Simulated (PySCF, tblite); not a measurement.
# C₂H₉B₂NO: geometry, infrared bands and NMR shifts

Aim: predict the infrared bands and NMR shifts of C₂H₉B₂NO (`[NH3+][B@H-]1CBCO1`).

Computed with tblite 0.8.0 and PySCF 2.14.0, with density-fitted response routines of our own, on a single molecule in the gas phase. Atoms count from 0, in the outputs and in this text.

### Step 1. The molecule as given

15 atoms, charge 0, multiplicity 1; geometry from: force field or distance geometry start.

Bonds of the start (Å): N0–B1 1.55, B1–C2 1.59, C2–B3 1.57, B3–C4 1.57, C4–O5 1.40, O5–B1 1.49, N0–H6 1.05, N0–H7 1.04, N0–H8 1.04, B1–H9 1.21, C2–H10 1.11, C2–H11 1.11, B3–H12 1.17, C4–H13 1.10, C4–H14 1.12.

### Step 2. Geometry optimisation with GFN2-xTB

What the job is given:

```
{"job": {"kind": "relax", "xc": "GFN2-xTB", "basis": "xTB"}, "charge": 0, "multiplicity": 1}
N      1.948400    -0.037800    -0.228400
B      0.556200    -0.500800     0.256700
C     -0.237700     0.705100     0.934300
B     -1.617900     0.610100     0.196800
C     -1.546800    -0.625900    -0.770700
O     -0.217900    -1.065400    -0.881200
H      1.825500     0.694700    -0.974000
H      2.467700    -0.844700    -0.618900
H      2.490300     0.360000     0.571500
H      0.709800    -1.366800     1.085100
H     -0.379200     0.547900     2.020100
H      0.220300     1.691400     0.733200
H     -2.131300     1.599000    -0.169400
H     -2.180600    -1.448200    -0.397100
H     -1.911200    -0.310500    -1.780000
```

Command:

```
> OMP_NUM_THREADS=1 python probes_run.py task.json out
```

The driver reads the jobs from task.json and runs them one after another.

What it wrote:

```text
step      E/eV     max force
  0    -497.82266    2.307
  1    -498.03105    1.141
  2    -498.14135    0.835
  3    -498.21724    0.676
  4    -498.28252    0.550
  5    -498.31064    0.431
  6    -498.33986    0.333
  7    -498.36256    0.339
  8    -498.38105    0.383
  9    -498.39842    0.382
 10    -498.41773    0.352
 11    -498.44057    0.371
 12    -498.46026    0.310
 13    -498.46986    0.261
 14    -498.47554    0.241
 15    -498.48270    0.213
 16    -498.48924    0.201
 17    -498.49381    0.149
 18    -498.49713    0.186
 19    -498.50041    0.184
 20    -498.50415    0.163
 21    -498.50816    0.155
 22    -498.51216    0.182
 23    -498.51684    0.221
 24    -498.52318    0.228
 25    -498.53079    0.242
 26    -498.53764    0.206
 27    -498.54310    0.202
 28    -498.54857    0.197
 29    -498.55506    0.243
 30    -498.56306    0.288
 31    -498.57150    0.314
 32    -498.57971    0.264
 33    -498.58444    0.278
 34    -498.58987    0.222
 35    -498.59369    0.142
 36    -498.59560    0.111
 37    -498.59675    0.090
 38    -498.59808    0.092
 39    -498.59917    0.101
 40    -498.60043    0.085
 41    -498.60181    0.097
 42    -498.60317    0.080
 43    -498.60421    0.087
 44    -498.60495    0.075
 45    -498.60553    0.059
 46    -498.60609    0.070
 47    -498.60664    0.075
 48    -498.60733    0.083
 49    -498.60837    0.089
 50    -498.60993    0.118
 51    -498.61156    0.101
 52    -498.61264    0.064
 53    -498.61312    0.054
 54    -498.61347    0.056
 55    -498.61399    0.062
 56    -498.61470    0.081
 57    -498.61559    0.073
 58    -498.61653    0.069
 59    -498.61743    0.064
 60    -498.61823    0.069
 61    -498.61888    0.064
 62    -498.61939    0.081
 63    -498.61980    0.065
 64    -498.62025    0.060
 65    -498.62084    0.062
 66    -498.62170    0.078
 67    -498.62278    0.098
 68    -498.62385    0.082
 69    -498.62458    0.057
 70    -498.62504    0.065
 71    -498.62546    0.067
 72    -498.62591    0.052
 73    -498.62628    0.038
 74    -498.62658    0.038
 75    -498.62682    0.039
 76    -498.62708    0.038
 77    -498.62732    0.034
 78    -498.62742    0.021
 79    -498.62746    0.014
 80    -498.62749    0.014
 81    -498.62751    0.012
 82    -498.62753    0.010
 83    -498.62755    0.013
 84    -498.62757    0.013
 85    -498.62760    0.011
 86    -498.62763    0.013
 87    -498.62766    0.013
 88    -498.62769    0.011
 89    -498.62771    0.010
```

Along the way: (not every step is listed)

| step | energy from step 0 (eV) | largest force (eV/Å) |
| --- | --- | --- |
| 0 | 0.0000 | 2.3075 |
| 1 | -0.2084 | 1.1414 |
| 2 | -0.3187 | 0.8348 |
| 3 | -0.3946 | 0.6763 |
| 4 | -0.4599 | 0.5504 |
| 5 | -0.4880 | 0.4309 |
| 6 | -0.5172 | 0.3334 |
| 7 | -0.5399 | 0.3394 |
| 8 | -0.5584 | 0.3835 |
| 15 | -0.6600 | 0.2127 |
| 22 | -0.6895 | 0.1825 |
| 29 | -0.7324 | 0.2433 |
| 36 | -0.7729 | 0.1115 |
| 43 | -0.7816 | 0.0871 |
| 50 | -0.7873 | 0.1181 |
| 57 | -0.7929 | 0.0733 |
| 64 | -0.7976 | 0.0600 |
| 71 | -0.8028 | 0.0675 |
| 78 | -0.8048 | 0.0207 |
| 84 | -0.8049 | 0.0127 |
| 85 | -0.8049 | 0.0115 |
| 86 | -0.8050 | 0.0130 |
| 87 | -0.8050 | 0.0132 |
| 88 | -0.8050 | 0.0108 |
| 89 | -0.8050 | 0.0096 |

Distances of close pairs at the start and the end, largest changes first:

| bond | before (Å) | after (Å) | change (Å) |
| --- | --- | --- | --- |
| N0–B1 | 1.545 | 1.834 | +0.289 |
| B1–O5 | 1.488 | 1.407 | -0.081 |
| N0–H6 | 1.052 | 1.012 | -0.041 |
| N0–H8 | 1.045 | 1.011 | -0.034 |
| B1–C2 | 1.595 | 1.628 | +0.033 |
| B1–H9 | 1.208 | 1.182 | -0.027 |
| N0–H7 | 1.036 | 1.012 | -0.024 |
| C4–O5 | 1.404 | 1.426 | +0.022 |

The final coordinates are the input of the step that follows.

### Step 3. Infrared spectrum with GFN2-xTB

What the job is given:

```
{"job": {"kind": "ir", "xc": "GFN2-xTB", "basis": "xTB"}, "charge": 0, "multiplicity": 1}
N      1.825570     0.002231    -0.461594
B      0.495182    -0.657412     0.615524
C     -0.294626     0.688273     1.080748
B     -1.409032     0.794891    -0.011469
C     -1.386152    -0.578206    -0.797406
O     -0.322720    -1.373299    -0.277205
H      1.397452     0.679193    -1.079596
H      2.169445    -0.790100    -0.988343
H      2.564410     0.426283     0.083393
H      1.125420    -1.328120     1.356410
H     -0.797310     0.473613     2.029008
H      0.297043     1.583777     1.278317
H     -2.116601     1.690694    -0.266922
H     -2.319744    -1.150793    -0.700574
H     -1.232750    -0.453037    -1.882202
```

What it wrote:

```text
mode    cm-1     km/mol
  1     106.0      0.81
  2     113.2      7.72
  3     165.2     11.77
  4     236.0     30.15
  5     241.3     42.66
  6     349.9    112.42
  7     474.3      9.14
  8     527.4     22.20
  9     575.1     33.42
 10     591.3     42.14
 11     667.8      5.09
 12     685.3     15.87
 13     784.5    135.38
 14     816.0     58.32
 15     857.8     18.11
 16     875.8     15.35
 17     902.5      7.50
 18     938.0     68.83
 19     994.5    133.18
 20    1064.3     20.73
 21    1074.6    125.82
 22    1108.6    266.93
 23    1140.3    288.85
 24    1162.9      4.94
 25    1168.8     53.38
 26    1262.3      9.50
 27    1444.2     17.40
 28    1457.6     13.22
 29    1495.0     39.16
 30    1506.5     38.75
 31    2523.0    257.10
 32    2636.0    184.78
 33    2809.3     87.24
 34    2873.9     66.17
 35    2937.7     46.71
 36    2972.4     73.25
 37    3438.4      7.49
 38    3480.1     11.20
 39    3484.2      8.54
```

Which atoms move in the most intense modes:

| cm⁻¹ | km/mol | atoms |
| --- | --- | --- |
| 350 | 112.4 | B1 40 %, O5 15 %, H10 13 % |
| 784 | 135.4 | H10 16 %, B3 15 %, H12 14 %, C2 13 % |
| 994 | 133.2 | H9 71 % |
| 1075 | 125.8 | H9 31 %, B1 22 %, O5 22 %, C4 11 % |
| 1109 | 266.9 | H6 29 %, H7 29 %, H8 25 %, N0 14 % |
| 1140 | 288.9 | B3 44 %, H12 12 %, C2 11 %, B1 11 % |
| 2523 | 257.1 | H9 92 % |
| 2636 | 184.8 | H12 92 % |

### Step 4. Nuclear shieldings: PBE0/pcSseg-1

The job, as its differences from that of step 3:

```diff
@@ -1,2 +1,2 @@
-{"job": {"kind": "ir", "xc": "GFN2-xTB", "basis": "xTB"}, "charge": 0, "multiplicity": 1}
+{"job": {"kind": "nmr", "xc": "PBE0", "basis": "pcSseg-1"}, "charge": 0, "multiplicity": 1}
 N      1.825570     0.002231    -0.461594
```

Level: GIAO PBE0/pcSseg-1 NMR shielding, non-relativistic, gas phase.

What it wrote:

```text
coarse grid: 12072 points
cycle   1  E = -260.8305289623  dE =  6.219e-01  |g| = 7.379e-01  |ddm| = 3.210e+00
cycle   2  E = -260.7008082467  dE =  1.297e-01  |g| = 1.110e+00  |ddm| = 2.120e+00
cycle   3  E = -260.9507855333  dE = -2.500e-01  |g| = 1.244e-01  |ddm| = 1.491e+00
cycle   4  E = -260.9532898578  dE = -2.504e-03  |g| = 5.258e-02  |ddm| = 1.274e-01
cycle   5  E = -260.9539117077  dE = -6.218e-04  |g| = 7.519e-03  |ddm| = 4.658e-02
cycle   6  E = -260.9539239206  dE = -1.221e-05  |g| = 1.886e-03  |ddm| = 7.724e-03
cycle   7  E = -260.9539246682  dE = -7.476e-07  |g| = 5.169e-04  |ddm| = 1.832e-03
final grid: 115384 points
cycle   8  E = -260.9930332232  dE = -4.104e-05  |g| = 1.082e-02  |ddm| = 2.642e-02
cycle   9  E = -260.9930126723  dE =  2.055e-05  |g| = 1.516e-02  |ddm| = 1.803e-02
cycle  10  E = -260.9930574444  dE = -4.477e-05  |g| = 1.430e-03  |ddm| = 1.069e-02
cycle  11  E = -260.9930578714  dE = -4.269e-07  |g| = 2.418e-04  |ddm| = 1.649e-03
cycle  12  E = -260.9930578829  dE = -1.153e-08  |g| = 5.034e-05  |ddm| = 2.467e-04
cycle  13  E = -260.9930578834  dE = -5.061e-10  |g| = 2.145e-05  |ddm| = 5.696e-05
converged SCF energy = -260.9930578834

GIAO shielding tensors (ppm)
atom      isotropic    diamagn.    paramagn.     s11        s22        s33       span
  0 N      211.019     318.991    -107.972    191.991    214.653    226.412     34.421
  1 B       91.330     190.459     -99.129     81.274     92.492    100.223     18.949
  2 C      158.826     254.649     -95.823    129.596    160.527    186.356     56.759
  3 B        1.903     192.199    -190.296    -86.810    -26.229    118.748    205.558
  4 C      106.361     249.226    -142.865     74.235     99.907    144.940     70.705
  5 O      258.568     396.320    -137.752    178.080    285.409    312.216    134.135
  6 H       30.238      32.591      -2.353     25.161     29.083     36.469     11.308
  7 H       29.963      30.577      -0.614     24.758     26.352     38.778     14.020
  8 H       30.030      30.503      -0.473     24.441     26.401     39.247     14.806
  9 H       27.683      30.924      -3.241     25.570     27.626     29.852      4.282
 10 H       31.255      30.609       0.646     26.182     28.729     38.855     12.672
 11 H       30.935      32.122      -1.187     27.192     30.267     35.346      8.154
 12 H       22.863      30.020      -7.157     15.711     25.089     27.788     12.077
 13 H       26.943      28.619      -1.677     22.298     25.441     33.088     10.790
 14 H       27.235      29.863      -2.627     22.565     25.459     33.681     11.116
```

It took 16 s on 1 thread of Arm Neoverse V1, shared host; peak memory 0.71 GiB.

Shifts follow as δ = σ(reference) − σ, with reference shieldings (ppm) from runs at the same level and on the same kind of geometry: 1H TMS 31.72, 13C TMS 186.9, 15N NH3 267.7, 17O H2O 336.1, 11B BF3·OEt2 100.1. The references are single molecules in the gas phase, so shifts against H2O, NH3, PH3, H3PO4 or CFCl3 are not on the usual liquid scales and can be off by tens of ppm. Atoms listed in one row are averaged.

| atoms | environment | σ (ppm) | δ (ppm) | δ scaled to CDCl3 |
| --- | --- | --- | --- | --- |
| C4 | sp3 CH2 bonded to B and O | 106.4 | 80.6 | 76.7 |
| C2 | sp3 CH2 bonded to 2 B | 158.8 | 28.1 | 25.5 |
| H12 | hydrogen on a boron bonded to 2 C, in a 5-membered ring | 22.86 | 8.85 | – |
| H13 | hydrogen on an sp3 CH2 bonded to B and O | 26.94 | 4.77 | 4.61 |
| H14 | hydrogen on an sp3 CH2 bonded to B and O | 27.24 | 4.48 | 4.33 |
| H9 | hydrogen on a boron bonded to C, N, O, in a 5-membered ring | 27.68 | 4.03 | – |
| H6, H7, H8 | hydrogen on a donor nitrogen of a Lewis adduct | 30.08 | 1.64 | – |
| H11 | hydrogen on an sp3 CH2 bonded to 2 B | 30.93 | 0.78 | 0.84 |
| H10 | hydrogen on an sp3 CH2 bonded to 2 B | 31.26 | 0.46 | 0.54 |
| N0 | donor nitrogen of a Lewis adduct | 211.0 | 56.7 | – |
| B3 | boron bonded to 2 C, H, in a 5-membered ring | 1.9 | 98.2 | – |
| B1 | boron bonded to C, N, O, H, in a 5-membered ring | 91.3 | 8.7 | – |
| O5 | oxygen bonded to C, B, in a 5-membered ring | 258.6 | 77.5 | – |

The scaled column applies a straight-line fit of computed shieldings to shifts measured in CDCl3 (root-mean-square error 0.16 ppm for H, 1.9 ppm for C).

Charges from the same density, by scheme (e):

| atoms | Mulliken | IAO | Hirshfeld | ESP fit |
| --- | --- | --- | --- | --- |
| N0 | -0.40 | -0.50 | -0.12 | -0.79 |
| B1 | 0.42 | 0.16 | 0.08 | 0.71 |
| C2 | -0.68 | -0.57 | -0.24 | -0.65 |
| B3 | 0.25 | 0.16 | 0.16 | 0.47 |
| C4 | -0.14 | -0.21 | -0.08 | -0.11 |
| O5 | -0.56 | -0.47 | -0.23 | -0.54 |

Mayer bond orders: N0–B1 0.40, B1–C2 0.93, C2–B3 1.04, B3–C4 1.02, C4–O5 0.90, O5–B1 1.03.

Ring of atoms B1, C2, B3, C4, O5: NICS(0) 1.2, NICS(1) -1.9, NICS(1)zz -4.8 ppm (means of both faces).

### Step 5. Outcome

| quantity | value |
| --- | --- |
| strongest single infrared mode (GFN2-xTB) | 1140 cm⁻¹, 289 km/mol |
| zero-point energy (GFN2-xTB) | 74.3 kcal/mol |
| 13C shifts against TMS (PBE0/pcSseg-1) | 80.6, 28.1 ppm |
| 1H shifts against TMS (PBE0/pcSseg-1, means over atoms taken as alike) | 8.85, 4.77, 4.48, 4.03, 1.64, 0.78, 0.46 ppm |
| 15N shifts against NH3 (PBE0/pcSseg-1) | 56.7 ppm |
| 11B shifts against BF3·OEt2 (PBE0/pcSseg-1) | 98.2, 8.7 ppm |
| 17O shifts against H2O (PBE0/pcSseg-1) | 77.5 ppm |

In words: Over 89 steps the energy fell by 0.805 eV; of the close pairs, N0–B1 changed most, 1.545 to 1.834 Å. No mode is imaginary among the 39: a minimum at this level. The strongest single mode, at 1140 cm⁻¹, has its largest shares on B3, H12, C2 and B1 (the list is cut at 4 atoms). Unscaled tight-binding wavenumbers are off by several per cent, some by more. Its intensities can rank the bands wrongly. C4 (sp3 CH2 bonded to B and O) lies farthest downfield among carbon, at 80.6 ppm; deshielded by the electronegative neighbour. At PBE0/pcSseg-1: The largest span, 206 ppm, is at B3, where the paramagnetic term is -190 ppm.
